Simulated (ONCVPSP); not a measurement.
# Ga: generating and testing an ONCV potential

Task: generate the file, and judge it by its errors in other configurations, its logarithmic derivatives, its ghosts and its cutoff.

Program: ONCVPSP 4.0.1.1 (patched build). Reference atom: LDA (Perdew-Wang 92), scalar-relativistic, spherical and spin-unpolarised. All values are calculated.

## (1) Starting point

The settings as typed:

- element: gallium (Ga, Z = 31)
- type: optimised norm-conserving Vanderbilt (ONCV)
- frozen core: [Ar]
- valence charge: 13
- reference configuration: 3d10 4s2 4p1
- partial waves: 4s: rc 1.75 bohr, ncon 4, nbas 7, qcut 3.7 1/bohr, 3 projectors, debl 1.3 Ha; 4p: rc 1.80 bohr, ncon 3, nbas 6, qcut 5.2 1/bohr, 2 projectors, debl 3.6 Ha; 3d: rc 0.70 bohr, ncon 4, nbas 7, qcut 13.8 1/bohr, 2 projectors, debl 0.8 Ha
- local potential: polynomial inside 0.65 bohr (lpopt 5, dvloc0 0 Ha)
- core correction: not asked for

The nodes and maxima of the atom's own shells, from an earlier all-electron run, set the scale for the radii.

All-electron outer shells of the reference configuration (LDA (PZ), scalar-relativistic, ld1.x):

```tsv
shell	level (eV)	outermost node (bohr)	outermost maximum (bohr)
3s	-147.43	0.27	0.56
3p	-98.65	0.24	0.56
3d	-19.40	–	0.53
4s	-9.17	0.81	1.87
4p	-2.74	0.87	2.53
```

## (2) Generating the potential

File Ga.dat:

```
# ATOM AND REFERENCE CONFIGURATION
# atsym  z   nc   nv     iexc    psfile
  Ga 31.00    5    3  -001012      upf
#
#   n    l    f
    1    0    2.00
    2    0    2.00
    2    1    6.00
    3    0    2.00
    3    1    6.00
    3    2   10.00
    4    0    2.00
    4    1    1.00
#
# PSEUDOPOTENTIAL AND OPTIMIZATION
# lmax
    2
#
#   l,   rc,      ep,       ncon, nbas, qcut
    0    1.75    0.00    4    7    3.70
    1    1.80    0.00    3    6    5.20
    2    0.70    0.00    4    7   13.80
#
# LOCAL POTENTIAL
# lloc, lpopt,  rc(5),   dvloc0
    4    5    0.65    0.00
#
# VANDERBILT-KLEINMAN-BYLANDER PROJECTORs
# l, nproj, debl
    0    3    1.30
    1    2    3.60
    2    2    0.80
#
# MODEL CORE CHARGE
# icmod, fcfact, rcfact
    0    0.00    0.00
#
# LOG DERIVATIVE ANALYSIS
# epsh1, epsh2, depsh
   -2.00    5.00    0.02
#
# OUTPUT GRID
# rlmax, drl
    6.00    0.01
#
# TEST CONFIGURATIONS
# ncnf
    4
# nvcnf
#   n    l    f
    3
    3    2   10.00
    4    0    2.00
    4    1    0.00
#
    3
    3    2   10.00
    4    0    1.00
    4    1    0.00
#
    3
    3    2   10.00
    4    0    0.00
    4    1    0.00
#
    3
    3    2   10.00
    4    0    1.00
    4    1    1.00
#
```

Run with:

```sh
$ oncvpsp.x < Ga.dat > Ga.out
```

The output, Ga.out (without the consistency checks and plot data):

```text
ONCVPSP  (Optimized Norm-Conservinng Vanderbilt PSeudopotential)
scalar-relativistic version 4.0.1.1, modified

#   n    l    f        energy (Ha)
    1    0    2.00    -3.7523553E+02
    2    0    2.00    -4.6306341E+01
    2    1    6.00    -4.0358404E+01
    3    0    2.00    -5.4181433E+00
    3    1    6.00    -3.6256613E+00
    3    2   10.00    -7.1319787E-01
    4    0    2.00    -3.3700069E-01
    4    1    1.00    -1.0043957E-01

Reference configufation results
  iterations    30
  all-electron total energy (Ha)   -1.94112195D+03

Begin loop to  construct optimized pseudo wave functions
and semi-local pseudopoentials for all angular momenta

   Wellstate for l =  0  n =  5
     eigenvalue =   0.9630
     asymptotic potential =   1.4630
     half-point radius =  3.3644

   Wellstate for l =  0  n =  6
     eigenvalue =   2.2630
     asymptotic potential =   2.7630
     half-point radius =  3.7210

Calculating optimized projector #   1

 for l=   0

    Fraction of norm inside rc  0.284363
    Optimizing pswf for qcut=   3.69 a_B^-1,  ecut=   6.82 Ha
    Residual kinetic energy error=  1.70D-03 Ha

    Energy error per electron        Cutoff
         Ha          eV             Ha
         0.01000     0.27211        4.81
         0.00100     0.02721        7.70
         0.00010     0.00272       28.95
         0.00001     0.00027       37.20

Calculating optimized projector #   2

 for l=   0

    Fraction of norm inside rc  0.195101
    Optimizing pswf for qcut=   3.69 a_B^-1,  ecut=   6.82 Ha
    Residual kinetic energy error=  4.14D-03 Ha

    Energy error per electron        Cutoff
         Ha          eV             Ha
         0.01000     0.27211        5.93
         0.00100     0.02721       15.21
         0.00010     0.00272       51.08
         0.00001     0.00027       59.90

Calculating optimized projector #   3

 for l=   0

    Fraction of norm inside rc  0.108247
    Optimizing pswf for qcut=   3.69 a_B^-1,  ecut=   6.82 Ha
    Residual kinetic energy error=  1.34D-02 Ha

    Energy error per electron        Cutoff
         Ha          eV             Ha
         0.01000     0.27211        7.01
         0.00100     0.02721       11.97
         0.00010     0.00272       67.92
         0.00001     0.00027       80.56

   Wellstate for l =  1  n =  6
     eigenvalue =   3.4996
     asymptotic potential =   3.9996
     half-point radius =  3.2508

Calculating optimized projector #   1

 for l=   1

    Fraction of norm inside rc  0.113255
    Optimizing pswf for qcut=   5.21 a_B^-1,  ecut=  13.57 Ha
    Residual kinetic energy error=  1.97D-06 Ha

    Energy error per electron        Cutoff
         Ha          eV             Ha
         0.01000     0.27211        1.48
         0.00100     0.02721        5.76
         0.00010     0.00272        8.80
         0.00001     0.00027       11.21

Calculating optimized projector #   2

 for l=   1

    Fraction of norm inside rc  0.124814
    Optimizing pswf for qcut=   5.21 a_B^-1,  ecut=  13.57 Ha
    Residual kinetic energy error=  1.01D-03 Ha

    Energy error per electron        Cutoff
         Ha          eV             Ha
         0.01000     0.27211        9.30
         0.00100     0.02721       13.32
         0.00010     0.00272       52.32

   Wellstate for l =  2  n =  4
     eigenvalue =   0.0868
     asymptotic potential =   0.5868
     half-point radius = 15.9963

Calculating optimized projector #   1

 for l=   2

    Fraction of norm inside rc  0.495939
    Optimizing pswf for qcut=  13.80 a_B^-1,  ecut=  95.26 Ha
    Residual kinetic energy error=  5.45D-02 Ha

    Energy error per electron        Cutoff
         Ha          eV             Ha
         0.01000     0.27211      256.43
         0.00100     0.02721      345.11
         0.00010     0.00272      455.49
         0.00001     0.00027      645.77

Calculating optimized projector #   2

 for l=   2

    Fraction of norm inside rc  0.003440
    Optimizing pswf for qcut=  13.80 a_B^-1,  ecut=  95.26 Ha
    Residual kinetic energy error=  3.90D-04 Ha

    Energy error per electron        Cutoff
         Ha          eV             Ha
         0.01000     0.27211       49.88
         0.00100     0.02721       84.08
         0.00010     0.00272      116.09
         0.00001     0.00027      430.96

Construct Vanderbilt / Kleinmman-Bylander projectors

B matrix Hermiticity error, ll=   0
   1   2    7.6541E-05
   1   3   -1.4074E-04
   2   3    7.4453E-05

  Orthonormal projector coefficients -1.2081E+02  1.2400E+01  1.0006E+00

B matrix Hermiticity error, ll=   1
   1   2   -1.3789E-04

  Orthonormal projector coefficients  8.8850E+00  6.6376E-01

B matrix Hermiticity error, ll=   2
   1   2    2.7802E-05

  Orthonormal projector coefficients -2.4036E+02 -1.2392E+01

Pseudoatom total energy  -76.674786

Diagnostic tests using Vanderbilt-Kleinman-Bylander pseudopotentials
  1 or more projectors used as specified by nproj input data

   l    rcore       rmatch      e in        delta e   norm test  slope test

   0   1.7582998   1.8116856  -0.3370007  -0.0000013   1.0000282   0.9999937
   0   1.7582998   1.8116856   0.9629993   0.0000038   1.0001570   1.0001570
   0   1.7582998   1.8116856   2.2629993   0.0000010   1.0002403   1.0002403

   1   1.8008803   1.8555589  -0.1004396  -0.0000038   0.9999749   1.0000521
   1   1.8008803   1.8555589   3.4995604  -0.0000973   1.0003099   1.0003099

   2   0.7040474   0.7254238  -0.7131979   0.0000336   1.0002112   1.0001873
   2   0.7040474   0.7254238   0.0868021   0.0000042   1.0004423   1.0004423

 Testing for bound ghosts
   n   l    E NL Schr. Eq   E Basis Diag.   E Cutoff

       0                      -96.339321     84.20  WARNING - GHOST(-)
       0                       -4.072457     84.20  WARNING - GHOST(-)
   1   0       -0.337002       -0.326976     84.20

   2   1       -0.100443       -0.057804     46.82

   3   2       -0.713164       -0.652676    519.40

 Testing for highly-localized positive-energy ghosts
       l    <radius>/rc     E Basis Diag.   E Cutoff

       0        0.722266       15.077946     84.20  WARNING - GHOST(+)

       1        0.808532        0.559212     46.82  WARNING - GHOST(+)

Test configuration 0

   n   l     f        eae           eps        diff
   1   0  2.0000 -375.23552841
   2   0  2.0000  -46.30634082
   2   1  6.0000  -40.35840439
   3   0  2.0000   -5.41814329
   3   1  6.0000   -3.62566127
   3   2 10.0000   -0.71319787   -0.71316431    3.36D-05
   4   0  2.0000   -0.33700069   -0.33700195   -1.26D-06
   4   1  1.0000   -0.10043957   -0.10044336   -3.79D-06

    Total energies and differences
      AE_ref= -1.94112195D+03  AE_tst= -1.94112195D+03  dif=  0.00D+00
      PS_ref= -7.66747862D+01  PS_tst= -7.66747862D+01  dif=  1.42D-14
      PSP excitation error= -1.42D-14

Test configuration 1

   n   l     f        eae           eps        diff
   1   0  2.0000 -375.54539847
   2   0  2.0000  -46.61323029
   2   1  6.0000  -40.66569455
   3   0  2.0000   -5.72570955
   3   1  6.0000   -3.93332765
   3   2 10.0000   -1.02004809   -1.01839510    1.65D-03
   4   0  2.0000   -0.61200832   -0.61206582   -5.75D-05

    Total energies and differences
      AE_ref= -1.94112195D+03  AE_tst= -1.94090577D+03  dif=  2.16D-01
      PS_ref= -7.66747862D+01  PS_tst= -7.64585513D+01  dif=  2.16D-01
      PSP excitation error= -5.43D-05

Test configuration 2

psatom: WARNING lschvkbb convergence error n,l,iter=   2   1  37
ea(ii),et,emin,emax -4.541770E-01 -4.671890E-01 -4.671890E-01 -4.671890E-01
run_config: WARNING for fully non-local PS atom, stg. 1
 WARNING no output for configuration 3

Test configuration 3

psatom: WARNING lschvkbb convergence error n,l,iter=   2   1   4
ea(ii),et,emin,emax -1.088855E-01 -1.197740E-01 -1.197740E-01 -1.197740E-01
run_config: WARNING for fully non-local PS atom, stg. 1
 WARNING no output for configuration 4

Test configuration 4

   n   l     f        eae           eps        diff
   1   0  2.0000 -375.61421304
   2   0  2.0000  -46.67899875
   2   1  6.0000  -40.73149765
   3   0  2.0000   -5.79419295
   3   1  6.0000   -4.00167847
   3   2 10.0000   -1.08638585   -1.08396496    2.42D-03
   4   0  1.0000   -0.65223703   -0.65214182    9.52D-05
   4   1  1.0000   -0.37462741   -0.37462335    4.06D-06

    Total energies and differences
      AE_ref= -1.94112195D+03  AE_tst= -1.94063195D+03  dif=  4.90D-01
      PS_ref= -7.66747862D+01  PS_tst= -7.61847759D+01  dif=  4.90D-01
      PSP excitation error= -1.82D-05
```

Run time: 5.2 s. Hardware: 1 thread of Neoverse-N1, shared host.

Partial waves on a coarse radial grid (AE all-electron, PS pseudo):

```
r (bohr)    4s AE   4s PS
   0.090   0.1031  0.0071
   0.180   0.1707  0.0166
   0.270  -0.0263  0.0306
   0.360  -0.2193  0.0502
   0.450  -0.3114  0.0758
   0.540  -0.3049  0.1072
   0.630  -0.2313  0.1444
   0.720  -0.1208  0.1872
   0.810   0.0041  0.2356
   0.900   0.1291  0.2895
   0.990   0.2459  0.3478
   1.080   0.3502  0.4090
   1.170   0.4401  0.4704
   1.260   0.5154  0.5289
   1.350   0.5765  0.5816
   1.440   0.6247  0.6261
   1.530   0.6611  0.6614
   1.620   0.6871  0.6871
   1.710   0.7040  0.7040
   1.800   0.7132  0.7132
   1.890   0.7156  0.7156
   1.980   0.7125  0.7125
   2.070   0.7047  0.7047
   2.160   0.6930  0.6930
   2.250   0.6782  0.6782
   2.340   0.6609  0.6609
```

## (3) The configuration tests of the same run

2 tests gave no usable energy difference (3d10 4s1 4p0; 3d10 4s0 4p0).

The tests as a table, with energies relative to 3d10 4s2 4p1.

| valence configuration | charge | ΔE all-electron (eV) | error AE − PS (meV) |
| --- | --- | --- | --- |
| 3d10 4s2 4p0 | +1 | 5.883 | -1.5 |
| 3d10 4s1 4p1 | +1 | 13.333 | -0.5 |

## (4) Logarithmic derivatives

Taken from the files of the generation run. The phase is arctan(r·R′/R) of the radial function R, unwrapped, with energies in Ha. A pole is an energy at which the radial function vanishes at the test radius. The pseudo phase is shifted by a multiple of π to meet the all-electron one at the reference energy. Levels narrower than the energy grid can be missing from the poles. The last column is the largest difference on the grid between −0.5 and +0.5 Ha.

| channel | radius (bohr) | reference (Ha) | poles AE | poles PS | window around the reference with phases within 0.05 rad (Ha) | largest difference near zero (rad) |
| --- | --- | --- | --- | --- | --- | --- |
| s | 1.78 | -0.34 | 2.29 | 2.29 | the whole range | 0.000 |
| p | 1.82 | -0.10 | 2.88 | 0.57, 2.88 | below 0.5 | 0.010 |
| d | 0.71 | -0.71 | none | none | the whole range | 0.000 |

Phases (rad) along the scan:

```
E (Ha)    p AE    p PS    d AE    d PS
 -1.98   1.164   1.151  -0.641  -0.641
 -1.62   1.093   1.082  -0.754  -0.754
 -1.26   0.988   0.979  -0.854  -0.854
 -0.90   0.818   0.810  -0.942  -0.942
 -0.54   0.513   0.509  -1.019  -1.019
 -0.18  -0.008  -0.009  -1.087  -1.087
  0.18  -0.596  -0.599  -1.146  -1.146
  0.54  -0.979  -1.047  -1.198  -1.198
  0.90  -1.192  -4.326  -1.245  -1.245
  1.26  -1.320  -4.458  -1.286  -1.286
  1.62  -1.404  -4.544  -1.323  -1.323
  1.98  -1.465  -4.606  -1.357  -1.357
  2.34  -1.512  -4.654  -1.387  -1.387
  2.70  -1.552  -4.694  -1.415  -1.415
  3.06  -1.588  -4.730  -1.440  -1.440
  3.42  -1.622  -4.764  -1.464  -1.464
  3.78  -1.657  -4.799  -1.486  -1.486
  4.14  -1.696  -4.838  -1.507  -1.507
  4.50  -1.742  -4.885  -1.526  -1.527
  4.86  -1.803  -4.949  -1.545  -1.546
```

## (5) Plane-wave cutoff and ghosts

Read off the output, the cutoffs (Ha) at which the residual kinetic energy of the hardest occupied pseudo-wave falls to 1 and 0.1 mHa per electron: 345 Ha and 455 Ha.

The program's own ghost test: GHOST(-) flagged for s at -2621.5 eV, s at -110.8 eV; GHOST(+) flagged for s at 410.3 eV, p at 15.2 eV.

Cutoff (Ha) at which the first wave of each channel reaches a given error (Ha per electron):

```
  error     s     p      d
1.0e-02   4.8   1.5  256.4
3.2e-03   6.1   2.2  315.7
1.0e-03   7.7   5.8  345.1
3.2e-04  15.1   7.5  369.8
1.0e-04  28.9   8.8  455.5
3.2e-05  33.7  10.1  510.6
1.0e-05  37.2  11.2  645.8
```

## (6) Summary of results

| quantity | value |
| --- | --- |
| cutoffs for 1 and 0.1 mHa per electron, occupied waves | 345 Ha and 455 Ha |
| bound ghosts | s at -2621.53 eV, s at -110.82 eV |
| GHOST(+) flags | s at 410 eV, p at 15 eV |
| largest test error (AE − PS) | -1.5 meV, for 3d10 4s2 4p0 (2 tests unsolved) |
| largest phase difference near zero energy, channels read | 0.010 rad |

**Reading.** It has a bound ghost (s), a state that the atom doesn't have, and that rules the file out. The worst unpolarised test, 3d10 4s2 4p0, is off by 1.5 meV on 5.9 eV; by total energies transferability rates as very good where solved. Atomic tests can pass in spite of a ghost, since they solve only for the levels asked. Of the tests 2 gave no usable energy difference, which is a warning in itself. It counts as very hard, with 345 Ha needed at the looser tolerance. At the looser tolerance the 3d wave is the slowest; 4s needs 8 Ha. Near zero energy the phases of the channels with partial waves agree within 0.010 rad. The pseudo curves have a pole with no partner nearby in the atom's: p at 0.57 Ha. At positive energy that is a spurious or a displaced resonance. The program also flags highly localised states, GHOST(+) (s, p). All of this concerns the isolated atom, not yet a solid.
